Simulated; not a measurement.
# LiGaF2: one candidate of a structure search

The task: take a trial cell of LiGaF2 to zero force and stress.

Method: DFT PBE, scalar-relativistic, plane waves, PAW.

## 1. The structure to begin with

The structure is trigonal, space group P-3m1 (No. 164). The conventional cell has a = 3.185 Å, b = 3.185 Å, c = 4.937 Å, α = 90.00°, β = 90.00°, γ = 120.00°. Around Li (site symmetry -3m) lie 6 F at 2.21 Å and 2 Ga at 2.47 Å. Ga (site symmetry -3m) is surrounded by 6 F at 2.21 Å and 2 Li at 2.47 Å. F (site symmetry 3m) is surrounded by 3 Li at 2.21 Å and 3 Ga at 2.21 Å.

Coordinates:

```cif
data_structure
_symmetry_space_group_name_H-M 'P 1'
_symmetry_Int_Tables_number 1
_cell_length_a 3.1852
_cell_length_b 3.1852
_cell_length_c 4.9371
_cell_angle_alpha 90.000
_cell_angle_beta 90.000
_cell_angle_gamma 120.000
_cell_volume 43.38
loop_
_atom_site_label
_atom_site_type_symbol
_atom_site_fract_x
_atom_site_fract_y
_atom_site_fract_z
_atom_site_occupancy
Li1 Li 0.00000 0.00000 0.50000 1
Ga1 Ga 0.00000 0.00000 0.00000 1
F1 F 0.33333 0.66667 0.25000 1
F2 F 0.66667 0.33333 0.75000 1
```

The cell is invented: ordered mixture on the cation sites of nickel arsenide (P-3m1, No. 164). Lengths come from tabulated atomic sizes and are only a guess.

## 2. Probe: one point on a coarse mesh

Contents of input.yaml:

```yaml
crystal:
  lattice:
    - [3.18521048, 0.0, 0.0]
    - [-1.59260524, 2.75847319, 0.0]
    - [0.0, 0.0, 4.93707624]
  atoms:
    - { symbol: Li, position: [0.0, 0.0, 0.5] }
    - { symbol: Ga, position: [0.0, 0.0, 0.0] }
    - { symbol: F, position: [0.33333333, 0.66666667, 0.25] }
    - { symbol: F, position: [0.66666667, 0.33333333, 0.75] }
basis:
  ecutwfc: 420
kpoints:
  mp_grid: { grid: [6, 6, 4] }
hamiltonian:
  xc: pbe
scf:
  occupations: { method: gaussian, width: 0.1 }
  lower_state_search: "off"
output:
  forces: true
  stress: true
  eigenvalues: true
```

Run with:

```bash
dft run input.yaml --threads 1 --pin off --max-ram 2048MiB --backend cpu --events-out ev --progress --plain --runs-dir out
```

Output, cut to the lines that bear on the results:

```text
Warning: RAYON_NUM_THREADS=1 ignored (pool sized by the plan → 1); use --threads N
[...]
Pseudopotentials: kind: paw
Pseudopotential: Li, paw, valence charge 3, recommended cutoff 420 eV (normal), Li.paw
Pseudopotential: Ga, paw, valence charge 13, recommended cutoff 420 eV (normal), Ga.paw
Pseudopotential: F, paw, valence charge 7, recommended cutoff 420 eV (normal), F.paw
Functional definition: PBE
[...]
Crystal: 4 atoms, lattice volume = 43.379 Å³
Basis set: ecut = 420 eV, 857 PW (Γ), exchange–correlation on 48×48×72 points (8 copies of the dense FFT grid, shifted against one another)
Bands: 19, of which v1, the nominal top of the filled ones, is band 15 counted from 1 (14 counted from 0)
Symmetry: 12 space group operations
Space group: P-3m1 (ITA 164), of the structure as read, at distance tolerance 3.5e-5 Å
k-points: 24 of 144
[...]
SCF iter   1: F=—  HF=-5605.332736 eV  |F-HF|=—  |Δ(HF+E_count)|=         —  Δρ=8.05e-3  dr2=1.95e-2  ethr=1.77e-3  ⟨swp⟩=5.0  Hψ=1933  notcnv=0
[...]
SCF iter   7: F=-5605.328217 eV  HF=-5605.328217 eV  |F-HF|=8.60e-9  |Δ(HF+E_count)|=   3.96e-7  Δρ=3.62e-6  dr2=3.76e-9  ethr=3.33e-10  ⟨swp⟩=5.0  Hψ=1997  notcnv=0
[...]
SCF converged after 7 iterations
Free energy (F): -5605.328217 eV
[...]
E sigma→0 (E₀):  -5605.328217 eV
Entropy (-TS):   -0.000000 eV (-0.000 meV/atom)
Fermi energy:    8.974140 eV
[...]
--- Forces (eV/Å), atoms counted from 1 ---
  atom   1  Li     0.00000000     0.00000000     0.00000000
  atom   2  Ga    -0.00000000    -0.00000000     0.00000000
  atom   3  F      0.00000000    -0.00000000     3.18078212
  atom   4  F     -0.00000000     0.00000000    -3.18078212
[...]
--- Stress (GPa, compression-positive) ---
       26.011805      -0.000000       0.000000
        0.000000      26.011805      -0.000000
        0.000000      -0.000000      34.091659
  P = ⅓ Tr σ = 28.7051 GPa (287.051 kbar)
--- Band table (eV; the first three rows and the last of 24) ---
  k-point 0: bands = ["-39.0222", "-17.1899", "-16.7602", "-6.3884", "-6.3309", "-6.3309", "-6.2253", "-6.2253", "-0.7192", "2.1344", "2.1344", "2.1854", "2.1854", "2.3663", "4.9860", "9.4448", "14.6031", "16.8845", "16.8845"]
[...]
```

Wall time 0.96 s (1 thread of Intel Xeon 6975P-C (Granite Rapids), shared host); peak memory 0.35 GiB.

From the probe: pressure 28.7 GPa, largest force 3.18 eV/Å, gap on this mesh 0.57 eV. A guess like this is first relaxed loosely on the coarse mesh.

## 3. Coarse relaxation

input.yaml: that of step 2 with these lines changed.

```diff
@@ -23 +23,6 @@
   eigenvalues: true
+relax:
+  adjacent_minimum: "off"
+  f_tol: 0.04
+  max_steps: 70
+  cell: { stress_tol: 0.4 }
```

Run with:

```bash
dft run input.yaml --threads 1 --pin off --max-ram 2048MiB --backend cpu --events-out ev --progress --plain --runs-dir out
```

Output:

```text
Warning: RAYON_NUM_THREADS=1 ignored (pool sized by the plan → 1); use --threads N
Engine: dft, x86_64-unknown-linux-gnu
Pseudopotentials: kind: paw
Pseudopotential: Li, paw, valence charge 3, recommended cutoff 420 eV (normal), Li.paw
Pseudopotential: Ga, paw, valence charge 13, recommended cutoff 420 eV (normal), Ga.paw
Pseudopotential: F, paw, valence charge 7, recommended cutoff 420 eV (normal), F.paw
Functional definition: PBE
  parameter kappa = 0.804
  parameter beta = 0.06672455060314922
  exchange = pbe_x(kappa = kappa, mu = beta*pi^2/3)
  correlation = pbe_c(beta = beta)
Crystal: 4 atoms, lattice volume = 43.379 Å³
Basis set: ecut = 420 eV, 857 PW (Γ), exchange–correlation on 48×48×72 points (8 copies of the dense FFT grid, shifted against one another)
Bands: 19, of which v1, the nominal top of the filled ones, is band 15 counted from 1 (14 counted from 0)
Symmetry: 12 space group operations
Space group: P-3m1 (ITA 164), of the structure as read, at distance tolerance 3.5e-5 Å
k-points: 24 of 144
Non-local potential: Li, projectors of the file, l = 0: 3, l = 1: 2, l = 2: 1
Non-local potential: Ga, projectors of the file, l = 0: 2, l = 1: 2, l = 2: 3, l = 3: 1
Non-local potential: F, projectors of the file, l = 0: 2, l = 1: 2, l = 2: 1
PAW form: soft (Blöchl's): semilocal exchange-correlation on the pseudo side does not see the compensation charge
PAW one-centre angular grid: Li, 110 points (default); XC on 64 Gauss nodes
PAW one-centre angular grid: Ga, 590 points (default); XC on 64 Gauss nodes
PAW one-centre angular grid: F, 110 points (default); XC on 64 Gauss nodes
Initial density: superposition of atomic densities (neutral atoms: chi_scale 0, normalization atom), corrected by the library's trained network
Initial wavefunctions: pseudopotential atomic-orbital guess
Functional: x = pbe(κ = 0.804, μ = 0.2195149727645171), c = pbe(β = 0.06672455060314922)
SCF iter   1: F=—  HF=-5605.332736 eV  |F-HF|=—  |Δ(HF+E_count)|=         —  Δρ=8.05e-3  dr2=1.95e-2  ethr=1.77e-3  ⟨swp⟩=5.0  Hψ=1933  notcnv=0
preconditioner: auto → none  [insulator: Δε(μ)=0.631 eV  Ē_g=17.467 eV  σ=0.100 eV  W_gap=1.00  n_scr=10 (ndim 8)  ℏωp=29.8 eV  f_vac=0.019  D(μ)=0.00/eV (n_scr^D=0)  ε∞_Penn≈3.9]
SCF iter   2: F=—  HF=-5605.329045 eV  |F-HF|=—  |Δ(HF+E_count)|=   3.69e-3  Δρ=5.12e-3  dr2=4.65e-3  ethr=6.49e-5  ⟨swp⟩=2.0  Hψ=996  notcnv=0
SCF iter   3: F=—  HF=-5605.328209 eV  |F-HF|=—  |Δ(HF+E_count)|=   8.36e-4  Δρ=1.89e-3  dr2=6.36e-4  ethr=1.55e-5  ⟨swp⟩=2.0  Hψ=706  notcnv=0
SCF iter   4: F=—  HF=-5605.328288 eV  |F-HF|=—  |Δ(HF+E_count)|=   7.95e-5  Δρ=5.22e-4  dr2=7.47e-5  ethr=2.12e-6  ⟨swp⟩=2.7  Hψ=721  notcnv=0
SCF iter   5: F=—  HF=-5605.328214 eV  |F-HF|=—  |Δ(HF+E_count)|=   7.44e-5  Δρ=1.16e-4  dr2=2.41e-6  ethr=2.49e-7  ⟨swp⟩=2.0  Hψ=744  notcnv=0
SCF iter   6: F=—  HF=-5605.328217 eV  |F-HF|=—  |Δ(HF+E_count)|=   2.58e-6  Δρ=2.58e-5  dr2=1.67e-7  ethr=8.03e-9  ⟨swp⟩=2.3  Hψ=752  notcnv=0
SCF iter   7: F=-5605.328217 eV  HF=-5605.328217 eV  |F-HF|=8.60e-9  |Δ(HF+E_count)|=   3.96e-7  Δρ=3.62e-6  dr2=3.76e-9  ethr=3.33e-10  ⟨swp⟩=5.0  Hψ=1997  notcnv=0
SCF 1 converged in 7 iterations: F = -5605.328217 eV  dr2 = 3.76e-9
relax step   1: F+E_penalty+E_count = -5605.32821701 eV  Δ(F+E_penalty+E_count) = +0.000e0 eV  max|allowed force component| = 3.181e0 eV/Å  Δτ_max = 0.0000 Å  P = +28.705 GPa  Ω = 43.379 Å³  (7 SCF iters, dr2 threshold 1.00e-7 eV, accepted)
Crystal: 4 atoms, lattice volume = 48.381 Å³
Basis set: ecut = 420 eV, 965 PW (Γ), exchange–correlation on 48×48×72 points (8 copies of the dense FFT grid, shifted against one another)
Initial density: handed on by an earlier stage of this run
Initial wavefunctions: those handed on with the density
iter 1 solved again at ethr=5.74e-4 eV; its pass at ethr=3.10e-3 eV (dr2=1.72e-1 eV) is discarded
SCF iter   1: F=—  HF=-5606.704080 eV  |F-HF|=—  |Δ(HF+E_count)|=         —  Δρ=2.21e-2  dr2=1.72e-1  ethr=5.74e-4  ⟨swp⟩=1.0  Hψ=2913  notcnv=0
preconditioner: auto → none  [insulator: Δε(μ)=1.982 eV  Ē_g=16.455 eV  σ=0.100 eV  W_gap=1.00  n_scr=10 (ndim 8)  ℏωp=28.2 eV  f_vac=0.040  D(μ)=0.00/eV (n_scr^D=0)  ε∞_Penn≈3.9]
SCF iter   2: F=—  HF=-5606.644213 eV  |F-HF|=—  |Δ(HF+E_count)|=   5.99e-2  Δρ=1.18e-2  dr2=2.54e-2  ethr=5.74e-4  ⟨swp⟩=2.0  Hψ=840  notcnv=0
SCF iter   3: F=—  HF=-5606.638687 eV  |F-HF|=—  |Δ(HF+E_count)|=   5.53e-3  Δρ=5.24e-3  dr2=8.01e-3  ethr=8.47e-5  ⟨swp⟩=2.0  Hψ=977  notcnv=0
SCF iter   4: F=—  HF=-5606.636879 eV  |F-HF|=—  |Δ(HF+E_count)|=   1.81e-3  Δρ=1.87e-3  dr2=4.34e-4  ethr=2.67e-5  ⟨swp⟩=2.2  Hψ=698  notcnv=0
SCF iter   5: F=—  HF=-5606.636913 eV  |F-HF|=—  |Δ(HF+E_count)|=   3.39e-5  Δρ=6.50e-4  dr2=3.82e-5  ethr=1.45e-6  ⟨swp⟩=2.4  Hψ=763  notcnv=0
SCF iter   6: F=—  HF=-5606.636888 eV  |F-HF|=—  |Δ(HF+E_count)|=   2.53e-5  Δρ=9.50e-5  dr2=1.07e-6  ethr=1.27e-7  ⟨swp⟩=2.0  Hψ=745  notcnv=0
SCF iter   7: F=-5606.636889 eV  HF=-5606.636889 eV  |F-HF|=1.36e-8  |Δ(HF+E_count)|=   8.21e-7  Δρ=1.69e-5  dr2=3.93e-8  ethr=1.33e-9  ⟨swp⟩=5.8  Hψ=2125  notcnv=0
SCF 2 converged in 7 iterations: F = -5606.636889 eV  dr2 = 3.93e-8
relax step   2: F+E_penalty+E_count = -5606.63688882 eV  Δ(F+E_penalty+E_count) = -1.309e0 eV  max|allowed force component| = 1.226e0 eV/Å  Δτ_max = 0.1695 Å  P = +7.345 GPa  Ω = 48.381 Å³  energy of the carried Pulay correction = -1.603e-2 eV  (7 SCF iters, dr2 threshold 4.00e-7 eV, accepted)
Crystal: 4 atoms, lattice volume = 49.645 Å³
Basis set: ecut = 420 eV, 991 PW (Γ), exchange–correlation on 48×48×72 points (8 copies of the dense FFT grid, shifted against one another)
iter 1 solved again at ethr=1.57e-4 eV; its pass at ethr=3.10e-3 eV (dr2=4.72e-2 eV) is discarded
SCF iter   1: F=—  HF=-5606.995576 eV  |F-HF|=—  |Δ(HF+E_count)|=         —  Δρ=1.30e-2  dr2=4.76e-2  ethr=1.57e-4  ⟨swp⟩=1.5  Hψ=2888  notcnv=0
preconditioner: auto → none  [insulator: Δε(μ)=1.870 eV  Ē_g=16.341 eV  σ=0.100 eV  W_gap=1.00  n_scr=10 (ndim 8)  ℏωp=27.9 eV  f_vac=0.027  D(μ)=0.00/eV (n_scr^D=0)  ε∞_Penn≈3.9]
SCF iter   2: F=—  HF=-5606.979253 eV  |F-HF|=—  |Δ(HF+E_count)|=   1.63e-2  Δρ=5.89e-3  dr2=5.49e-3  ethr=1.57e-4  ⟨swp⟩=2.0  Hψ=777  notcnv=0
SCF iter   3: F=—  HF=-5606.978745 eV  |F-HF|=—  |Δ(HF+E_count)|=   5.07e-4  Δρ=2.47e-3  dr2=1.81e-3  ethr=1.83e-5  ⟨swp⟩=2.0  Hψ=769  notcnv=0
SCF iter   4: F=—  HF=-5606.978285 eV  |F-HF|=—  |Δ(HF+E_count)|=   4.60e-4  Δρ=1.07e-3  dr2=1.65e-4  ethr=6.02e-6  ⟨swp⟩=2.0  Hψ=750  notcnv=0
SCF iter   5: F=—  HF=-5606.978497 eV  |F-HF|=—  |Δ(HF+E_count)|=   2.12e-4  Δρ=3.40e-4  dr2=1.01e-5  ethr=5.50e-7  ⟨swp⟩=2.0  Hψ=627  notcnv=0
SCF iter   6: F=—  HF=-5606.978500 eV  |F-HF|=—  |Δ(HF+E_count)|=   3.00e-6  Δρ=7.09e-5  dr2=3.86e-7  ethr=1.33e-9  ⟨swp⟩=4.7  Hψ=2528  notcnv=0
SCF iter   7: F=-5606.978500 eV  HF=-5606.978500 eV  |F-HF|=1.05e-8  |Δ(HF+E_count)|=   3.16e-7  Δρ=9.32e-6  dr2=1.58e-8  ethr=1.29e-9  ⟨swp⟩=5.0  Hψ=2022  notcnv=0
SCF 3 converged in 7 iterations: F = -5606.978500 eV  dr2 = 1.58e-8
relax step   3: F+E_penalty+E_count = -5606.97850043 eV  Δ(F+E_penalty+E_count) = -3.416e-1 eV  max|allowed force component| = 4.028e-1 eV/Å  Δτ_max = 0.0961 Å  P = +1.085 GPa  Ω = 49.645 Å³  energy of the carried Pulay correction = -1.981e-2 eV  (7 SCF iters, dr2 threshold 4.00e-7 eV, accepted)
[... from here on, the SCF cycles and remarks between the steps are left out ...]
relax step   4: F+E_penalty+E_count = -5607.11132335 eV  Δ(F+E_penalty+E_count) = -1.328e-1 eV  max|allowed force component| = 2.508e-1 eV/Å  Δτ_max = 0.0741 Å  P = -1.688 GPa  Ω = 48.732 Å³  energy of the carried Pulay correction = -1.709e-2 eV  (7 SCF iters, dr2 threshold 4.00e-7 eV, accepted)
relax step   5: F+E_penalty+E_count = -5607.13846312 eV  Δ(F+E_penalty+E_count) = -2.714e-2 eV  max|allowed force component| = 1.331e-1 eV/Å  Δτ_max = 0.0130 Å  P = -2.049 GPa  Ω = 48.079 Å³  energy of the carried Pulay correction = -1.511e-2 eV  (5 SCF iters, dr2 threshold 4.00e-7 eV, accepted)
relax step   6: F+E_penalty+E_count = -5607.15359885 eV  Δ(F+E_penalty+E_count) = -1.514e-2 eV  max|allowed force component| = 9.247e-2 eV/Å  Δτ_max = 0.0149 Å  P = +0.807 GPa  Ω = 46.324 Å³  energy of the carried Pulay correction = -9.654e-3 eV  (6 SCF iters, dr2 threshold 4.00e-7 eV, accepted)
relax step   7: F+E_penalty+E_count = -5607.15576350 eV  Δ(F+E_penalty+E_count) = -2.165e-3 eV  max|allowed force component| = 3.260e-2 eV/Å  Δτ_max = 0.0101 Å  P = +0.047 GPa  Ω = 46.315 Å³  energy of the carried Pulay correction = -9.626e-3 eV  (6 SCF iters, dr2 threshold 4.00e-7 eV, accepted)
relax step   8: F+E_penalty+E_count = -5607.27638928 eV  Δ(F+E_penalty+E_count) = -1.206e-1 eV  max|allowed force component| = 2.290e-2 eV/Å  Δτ_max = 0.0000 Å  P = +3.203 GPa  Ω = 46.315 Å³  stress off target by 7.90e0 GPa  SCF on the basis re-selected at this cell (its energy is not comparable with the rows above)  (6 SCF iters)
relax step   9: F+E_penalty+E_count = -5607.32353094 eV  Δ(F+E_penalty+E_count) = -4.714e-2 eV  max|allowed force component| = 2.148e-2 eV/Å  Δτ_max = 0.0151 Å  P = +0.839 GPa  Ω = 47.189 Å³  energy of the carried Pulay correction = -3.234e-3 eV  (6 SCF iters, dr2 threshold 4.00e-7 eV, accepted)
relax step  10: F+E_penalty+E_count = -5607.32290253 eV  Δ(F+E_penalty+E_count) = +6.284e-4 eV  max|allowed force component| = 1.078e-3 eV/Å  Δτ_max = 0.0016 Å  P = -0.112 GPa  Ω = 47.727 Å³  energy of the carried Pulay correction = -5.457e-3 eV  (6 SCF iters, dr2 threshold 4.00e-7 eV, accepted)
relax step  11: F+E_penalty+E_count = -5607.32307536 eV  Δ(F+E_penalty+E_count) = -1.728e-4 eV  max|allowed force component| = 7.194e-4 eV/Å  Δτ_max = 0.0006 Å  P = -0.005 GPa  Ω = 47.773 Å³  energy of the carried Pulay correction = -5.646e-3 eV  (6 SCF iters, dr2 threshold 4.00e-7 eV, accepted)
relax step  12: F+E_penalty+E_count = -5607.33250456 eV  Δ(F+E_penalty+E_count) = -9.429e-3 eV  max|allowed force component| = 2.808e-3 eV/Å  Δτ_max = 0.0000 Å  P = +0.159 GPa  Ω = 47.773 Å³  stress off target by 6.20e-1 GPa  SCF on the basis re-selected at this cell (its energy is not comparable with the rows above)  (6 SCF iters)
relax step  13: F+E_penalty+E_count = -5607.33292574 eV  Δ(F+E_penalty+E_count) = -4.212e-4 eV  max|allowed force component| = 1.376e-4 eV/Å  Δτ_max = 0.0006 Å  P = +0.024 GPa  Ω = 47.774 Å³  energy of the carried Pulay correction = -1.782e-6 eV  (6 SCF iters, dr2 threshold 4.00e-7 eV, accepted)
iter 1 solved again at ethr=3.80e-8 eV; its pass at ethr=3.10e-3 eV (dr2=1.14e-5 eV) is discarded
SCF iter   1: F=—  HF=-5607.332724 eV  |F-HF|=—  |Δ(HF+E_count)|=         —  Δρ=1.41e-4  dr2=2.57e-7  ethr=3.80e-8  ⟨swp⟩=2.7  Hψ=3094  notcnv=0
preconditioner: auto → none  [insulator: Δε(μ)=0.688 eV  Ē_g=16.676 eV  σ=0.100 eV  W_gap=1.00  n_scr=10 (ndim 8)  ℏωp=28.4 eV  f_vac=0.008  D(μ)=0.00/eV (n_scr^D=0)  ε∞_Penn≈3.9]
SCF iter   2: F=—  HF=-5607.332801 eV  |F-HF|=—  |Δ(HF+E_count)|=   7.69e-5  Δρ=7.04e-5  dr2=6.20e-8  ethr=8.56e-10  ⟨swp⟩=2.0  Hψ=805  notcnv=0
iter 3 did not close the SCF: its close was put off for the readings that it lacked (scf_convergence_deferred on its scf_iter line)
SCF iter   3: F=-5607.332831 eV  HF=-5607.332831 eV  |F-HF|=5.24e-9  |Δ(HF+E_count)|=   3.07e-5  Δρ=1.26e-6  dr2=1.00e-10  ethr=2.07e-10  ⟨swp⟩=2.0  Hψ=768  notcnv=0
iter 4 did not close the SCF: its close was put off for the readings that it lacked (scf_convergence_deferred on its scf_iter line)
SCF iter   4: F=-5607.332831 eV  HF=-5607.332831 eV  |F-HF|=1.60e-10  |Δ(HF+E_count)|=   5.13e-9  Δρ=3.39e-7  dr2=1.38e-11  ethr=1.00e-12  ⟨swp⟩=2.1  Hψ=732  notcnv=0
iter 5 did not close the SCF: its close was put off for the readings that it lacked (scf_convergence_deferred on its scf_iter line)
SCF iter   5: F=-5607.332831 eV  HF=-5607.332831 eV  |F-HF|=3.64e-12  |Δ(HF+E_count)|=  1.61e-10  Δρ=1.37e-7  dr2=4.05e-12  ethr=1.00e-12  ⟨swp⟩=2.4  Hψ=608  notcnv=0
SCF iter   6: F=-5607.332831 eV  HF=-5607.332831 eV  |F-HF|=1.82e-12  |Δ(HF+E_count)|=  9.09e-12  Δρ=5.35e-8  dr2=7.11e-13  ethr=1.00e-12  ⟨swp⟩=2.0  Hψ=1126  notcnv=0
SCF 14 converged in 6 iterations: F = -5607.332831 eV  dr2 = 7.11e-13
relax step  14: F+E_penalty+E_count = -5607.33283148 eV  Δ(F+E_penalty+E_count) = +9.425e-5 eV  max|allowed force component| = 1.760e-4 eV/Å  Δτ_max = 0.0000 Å  P = +0.023 GPa  Ω = 47.774 Å³  stress off target by 8.40e-2 GPa  SCF on the basis re-selected at this cell (its energy is not comparable with the rows above)  (6 SCF iters)
basis re-selected at this cell: Δ(F+E_penalty+E_count) = +9.425e-5 eV, ΔP = -0.001 GPa vs the last step (what re-selecting the basis moved, of the pressure what is left beyond the Pulay correction that the steps carried, after the strain that the cell walked since its last selection, with what the two solves' SCF thresholds leave and, on support functions, any second-order correction that the steps lacked; it is no measure of the basis error at this ecutwfc). This SCF's stress stands 8.40e-2 GPa from its target on what of the cell is left free (relax.cell.stress_tol is 4.00e-1 GPa) and its largest allowed force component is 1.76e-4 eV/Å (relax.f_tol is 4.00e-2 eV/Å): within both
SCF converged after 6 iterations
Free energy (F): -5607.332831 eV
Harris-Foulkes:  -5607.332831 eV  (|F-HF|=1.82e-12)
Internal energy: -5607.332831 eV  (E = F + TS)
E sigma→0 (E₀):  -5607.332831 eV
Entropy (-TS):   -0.000000 eV (-0.000 meV/atom)
Fermi energy:    5.317619 eV
--- Per-component energies (eV) ---
  E_band       = -217.706683
  E_kinetic    = 548.366920
  E_local      = -3089.187104  (includes V_loc(G=0)·N_el)
  E_nonlocal   = 534.786833
  E_hartree    = 1305.896307
  E_xc         = -240.557192
  E_vxc        = -277.218547  (∫ρ·V_xc dr)
  E_paw        = -2404.979788  (= ΣΔE_a)
  E_vpaw       = -546.251405  (= ΣTr[D̂ρ^β])
  E_aug_tail   = 0.004030  (compensation charges beyond the density's cutoff)
  E_ewald      = -2261.662838
  E_smearing   = -0.000000  (= −TS)
  E_closure    = 0.000000  (closes the sum)
  Σ components = -5607.332831   (vs F -5607.332831, Δ=0.00e0)
--- Forces (eV/Å), atoms counted from 1 ---
  atom   1  Li    -0.00000000    -0.00000000     0.00000000
  atom   2  Ga    -0.00000000     0.00000000     0.00000000
  atom   3  F      0.00000000    -0.00000000     0.00017596
  atom   4  F     -0.00000000     0.00000000    -0.00017596
  max |Σ_I F_I| component: 4.63e-18 eV/Å
--- Stress (GPa, compression-positive) ---
       -0.007219      -0.000000      -0.000000
       -0.000000      -0.007219      -0.000000
        0.000000       0.000000       0.083951
  P = ⅓ Tr σ = 0.0232 GPa (0.232 kbar)
--- Band table (eV; the first three rows and the last of 24) ---
  k-point 0: bands = ["-38.6303", "-17.2614", "-17.0017", "-9.2731", "-9.2466", "-9.2466", "-9.1053", "-9.1053", "-2.8245", "1.3013", "2.2020", "2.2020", "2.2692", "2.3160", "2.3160", "8.5996", "13.0133", "16.7730", "16.7730"]
  k-point 1: bands = ["-38.6303", "-17.2457", "-17.0188", "-9.2731", "-9.2465", "-9.2465", "-9.1053", "-9.1053", "-2.7380", "0.7060", "2.1950", "2.1950", "2.3240", "2.3240", "2.9460", "8.2907", "13.2875", "16.3343", "16.7705"]
  k-point 2: bands = ["-38.6303", "-17.2272", "-17.0387", "-9.2732", "-9.2465", "-9.2465", "-9.1053", "-9.1053", "-2.6416", "0.3225", "2.1886", "2.1886", "2.3311", "2.3311", "3.4254", "7.9693", "13.6119", "15.7346", "16.7681"]
  k-point 23: bands = ["-38.6087", "-16.8338", "-16.8338", "-9.1834", "-9.1834", "-9.1691", "-9.1691", "-9.1260", "0.4048", "0.4048", "0.4244", "0.7588", "1.7477", "1.7477", "4.9822", "7.1117", "7.1117", "11.9636", "16.1432"]
--- Relaxed structure (11 steps of the walk, 11 accepted, 3 SCFs on fresh bases) ---
  F+E_penalty+E_count = -5607.33283148 eV   max|allowed force component| = 1.760e-4 eV/Å   (the final SCF, on the basis selected at the relaxed cell)
  cell:  # Å, volume = 47.7740 Å³
    - [3.0153321354311493, -1.2796002221828344e-32, 7.169538459497305e-17]
    - [-1.5076660677155747, 2.611354230130955, -3.5847692297486515e-17]
    - [1.111278460740789e-16, 1.6749923253584353e-32, 6.067236364966458]
  atoms:
    - { symbol: Li, position: [0.0, 3.96593815998891e-35, 0.49999999999999994] }
    - { symbol: Ga, position: [-1.5398526285837835e-33, 1.4193285850504728e-34, 7.027331123316042e-19] }
    - { symbol: F, position: [0.3333333333333333, 0.6666666666666666, 0.3117817247912852] }
    - { symbol: F, position: [0.6666666666666666, 0.3333333333333333, 0.6882182752087147] }
```

It took 13 s on 1 thread of Intel Xeon 6975P-C (Granite Rapids), shared host; peak memory 0.35 GiB.

The steps of the relaxation:

| step | energy from step 1 (eV/cell) | largest force component (eV/Å) | pressure (GPa) | volume (Å³) |
| --- | --- | --- | --- | --- |
| 1 | 0.0000 | 3.1808 | 28.71 | 43.38 |
| 2 | -1.3087 | 1.2263 | 7.34 | 48.38 |
| 3 | -1.6503 | 0.4028 | 1.08 | 49.65 |
| 4 | -1.7831 | 0.2508 | -1.69 | 48.73 |
| 5 | -1.8102 | 0.1331 | -2.05 | 48.08 |
| 6 | -1.8254 | 0.0925 | 0.81 | 46.32 |
| 7 | -1.8275 | 0.0326 | 0.05 | 46.31 |
| 8 | -1.9482 | 0.0229 | 3.20 | 46.31 |
| 9 | -1.9953 | 0.0215 | 0.84 | 47.19 |
| 10 | -1.9947 | 0.0011 | -0.11 | 47.73 |
| 11 | -1.9949 | 0.0007 | 0.00 | 47.77 |
| 12 | -2.0043 | 0.0028 | 0.16 | 47.77 |
| 13 | -2.0047 | 0.0001 | 0.02 | 47.77 |
| 14 | -2.0046 | 0.0002 | 0.02 | 47.77 |

Step 1 is the start. Steps 8, 12, 14 each repeat the geometry before them on a plane-wave basis chosen anew, so the energy can jump there without any move.

|  | before | after | change |
| --- | --- | --- | --- |
| a (Å) | 3.185 | 3.015 | -5.3 % |
| b (Å) | 3.185 | 3.015 | -5.3 % |
| c (Å) | 4.937 | 6.067 | +22.9 % |
| volume (Å³/atom) | 10.84 | 11.94 | +10.1 % |
| shortest distance (Å) | 2.215 | 2.082 | -6.0 % |
| space group (0.01 Å) | P-3m1 | P-3m1 | same |

Forces and stress were held to the start's 12 operations: a distortion of lower symmetry was not tested.

(Part 1 of 2 ends here.)
